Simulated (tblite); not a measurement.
**GaAlSiH4S (SMILES [AlH]1[SiH2][GaH][S]1): IPEA1-xTB**

What is the vertical singlet–triplet gap of GaAlSiH4S at IPEA1-xTB? 

Program for the calculation: tblite 0.8.0.

33 further runs of the same task are left out: 33 set aside as unsound or not needed.

**1. The system as given**

The species is GaAlSiH4S (8 atoms), meant as a singlet with charge 0. SMILES: `[AlH]1[SiH2][GaH][S]1`. Geometry: relaxed at PBE0-D4/def2-TZVP.

Bond lengths: Al1–Si2 2.440 Å, Si2–Ga3 2.413 Å, Al1–S4 2.193 Å, Ga3–S4 2.250 Å, Al1–H5 1.584 Å, Si2–H6 1.491 Å, Si2–H7 1.492 Å, Ga3–H8 1.565 Å. Some angles: Al1–Si2–Ga3 77.4°, Si2–Al1–S4 98.5°, Si2–Ga3–S4 97.8°, Al1–S4–Ga3 86.1°, Al1–Si2–H6 121.0°, Al1–Si2–H7 117.3°, Ga3–Si2–H6 116.6°, Ga3–Si2–H7 113.3°, Si2–Al1–H5 139.1°, S4–Al1–H5 122.4°.

**2. Energy and forces at IPEA1-xTB**

File job.py:

```python
import json
import numpy as np
from ase import Atoms
from ase.units import Bohr
from tblite.ase import TBLite
from ase.units import Debye

molecule = Atoms(["Al", "Si", "Ga", "S", "H", "H", "H", "H"], positions=Bohr * np.array([
    [-0.913872, 1.987992, -2.246695],
    [1.744595, 0.883825, 1.354934],
    [-0.873242, -2.819660, 0.877400],
    [-3.005609, -1.573575, -2.582878],
    [-1.408980, 4.314812, -4.063856],
    [1.532379, 2.274663, 3.795137],
    [4.474305, 0.395142, 0.848109],
    [-1.549386, -5.463198, 2.017850],
]))
start = molecule.get_positions()

molecule.calc = TBLite(
    method="IPEA1-xTB",
    charge=0,
    multiplicity=1,
    accuracy=0.1,
    spin_polarization=1.0,
)
print(f"Potential energy: {molecule.get_potential_energy():.6f} eV")
print(f"Dipole: {np.linalg.norm(molecule.get_dipole_moment()) / Debye:.4f} D")
print("Charges:", np.round(molecule.get_charges(), 4))
print("Forces (eV/angstrom):")
for a, F in zip(molecule, molecule.get_forces()):
    print(f"{a.symbol:<2} {F[0]:11.6f} {F[1]:11.6f} {F[2]:11.6f}")
json.dump(dict(energy=molecule.get_potential_energy(), forces=molecule.get_forces().tolist(), dipole=molecule.get_dipole_moment().tolist(), charges=molecule.get_charges().tolist(),
               symbols=molecule.get_chemical_symbols(), start=start.tolist(), final=molecule.positions.tolist()), open("results.json", "w"))
```

Command:

```console
$ python job.py
```

Log:

```text
------------------------------------------------------------
  cycle        total energy    energy error   density error
------------------------------------------------------------
      1     -10.64193662005  -1.0709832E+01   2.7256154E-01
      2     -10.70917412766  -6.7237508E-02   1.4963897E-01
      3     -10.71220591508  -3.0317874E-03   7.2787469E-02
      4     -10.71401757194  -1.8116569E-03   7.7272680E-03
      5     -10.71411646692  -9.8894982E-05   3.2124878E-03
      6     -10.71412831645  -1.1849527E-05   6.3529064E-04
      7     -10.71412861364  -2.9718433E-07   1.2380044E-04
      8     -10.71412864317  -2.9538889E-08   6.9546074E-05
      9     -10.71412865142  -8.2460989E-09   5.0242304E-06
     10     -10.71412865145  -3.0169645E-11   2.4431302E-06
     11     -10.71412865147  -1.9348079E-11   3.6324071E-07
------------------------------------------------------------

 total:                                   0.107 sec
Potential energy: -291.546291 eV
Dipole: 2.6350 D
Charges: [ 0.2313  0.0901  0.1    -0.2362 -0.0903 -0.0261 -0.0252 -0.0436]
Forces (eV/angstrom):
Al    0.451594    0.733730    0.049302
Si   -0.026022    0.618973   -0.425609
Ga    0.321955   -1.026143    1.078441
S    -0.290478    0.292250   -0.560757
H    -0.121012   -0.523912    0.174343
H     0.442903   -0.422265   -0.568019
H    -0.617264    0.255297    0.474240
H    -0.161677    0.072069   -0.221941
```

Run time: 1.1 s. Hardware: 1 thread of Intel Xeon at 2.50GHz (Skylake/Cascade Lake), shared host.

**3. The triplet at the same level**

File script.py:

```python
"""IPEA1-xTB energy and gradient"""
import json
import numpy as np
from tblite.interface import Calculator
from tblite.interface import symbols_to_numbers

geometry = """
Al    -0.483600     1.052000    -1.188900
Si     0.923200     0.467700     0.717000
Ga    -0.462100    -1.492100     0.464300
S     -1.590500    -0.832700    -1.366800
H     -0.745600     2.283300    -2.150500
H      0.810900     1.203700     2.008300
H      2.367700     0.209100     0.448800
H     -0.819900    -2.891000     1.067800
"""
lines = [l.split() for l in geometry.strip().splitlines()]
symbols = [l[0] for l in lines]
numbers = np.array(symbols_to_numbers(symbols))
positions = np.array([l[1:4] for l in lines], float) / 0.529177210903

tb = Calculator("IPEA1-xTB", numbers, positions, charge=0, uhf=2)
tb.set("verbosity", 0)
tb.set("accuracy", 0.1)
tb.add("spin-polarization", 1.0)
result = tb.singlepoint()

print(f"total energy: {result.get('energy') * 627.5095:.8f} kcal/mol")
eps = np.atleast_2d(result.get("orbital-energies")) * 27.211386
occ = np.atleast_2d(result.get("orbital-occupations"))
filled = occ.sum(axis=0) if eps.shape[0] == 1 else occ[0]
homo = np.nonzero(filled > 0.5)[0].max()
print(f"HOMO {eps[0, homo]:.4f} eV")
if homo + 1 < eps.shape[1]:
    print(f"LUMO {eps[0, homo + 1]:.4f} eV, gap {eps[0, homo + 1] - eps[0, homo]:.4f} eV")
mu = result.get("dipole") * 2.541746
print(f"|mu|: {np.linalg.norm(mu):.4f} D, components " + " ".join(f"{c:.4f}" for c in mu))
q = result.get("charges")
g = result.get("gradient")
print("atom     charge      dE/dx        dE/dy        dE/dz   (Eh/bohr)")
for i, s in enumerate(symbols):
    print(f"{s:<2}{i + 1:<3} {q[i]:9.4f} {g[i, 0]:12.7f} {g[i, 1]:12.7f} {g[i, 2]:12.7f}")
print(f"gradient norm {np.linalg.norm(g):.6f} Eh/bohr")
out = {k: np.asarray(result.get(k)).tolist() for k in ("energy", "gradient", "charges", "dipole", "orbital-energies", "orbital-occupations")}
out.update(symbols=symbols, positions=(positions * 0.529177210903).tolist())
json.dump(out, open("results.json", "w"))
```

Command:

```console
$ python script.py
```

Log:

```text
total energy: -6658.49779585 kcal/mol
HOMO -7.9052 eV
LUMO -6.8372 eV, gap 1.0680 eV
|mu|: 5.6351 D, components 2.6868 4.9533 -0.0211
atom     charge      dE/dx        dE/dy        dE/dz   (Eh/bohr)
Al1      0.2607    0.0118120    0.0047943    0.0105091
Si2      0.1465    0.0083890    0.0242322   -0.0076058
Ga3     -0.0215   -0.0180629    0.0041076   -0.0252814
S 4     -0.2618    0.0186007   -0.0164255    0.0322137
H 5     -0.0325   -0.0058545    0.0105253   -0.0125431
H 6     -0.0410   -0.0154901   -0.0031134    0.0102876
H 7     -0.0434    0.0021878   -0.0165807   -0.0104519
H 8     -0.0070   -0.0015820   -0.0075399    0.0028718
gradient norm 0.068837 Eh/bohr
```

It took 0.52 s on 1 thread of Intel Xeon at 2.50GHz (Skylake/Cascade Lake), shared host.

**4. Results**

At IPEA1-xTB:

```
                                        quantity         value
                           singlet: total energy  -10.71413 Eh
                          singlet: dipole moment        2.63 D
               singlet: largest force on an atom    1.523 eV/Å
                           triplet: total energy  -10.61099 Eh
                          triplet: dipole moment        5.64 D
  triplet: HOMO energy (as the program lists it)      -7.91 eV
  triplet: LUMO energy (as the program lists it)      -6.84 eV
               triplet: largest force on an atom    2.091 eV/Å
vertical energy of the triplet above the singlet      2.807 eV
```

What this shows: At this shape the triplet lies 2.81 eV (65 kcal/mol) above the singlet. The largest force (singlet) is 1.52 eV/Å: the shape isn't a stationary point for this species at this level. Mulliken charges (singlet) run from -0.24 on S4 to +0.23 on Al1. Mulliken charges (triplet) run from -0.26 on S4 to +0.26 on Al1.
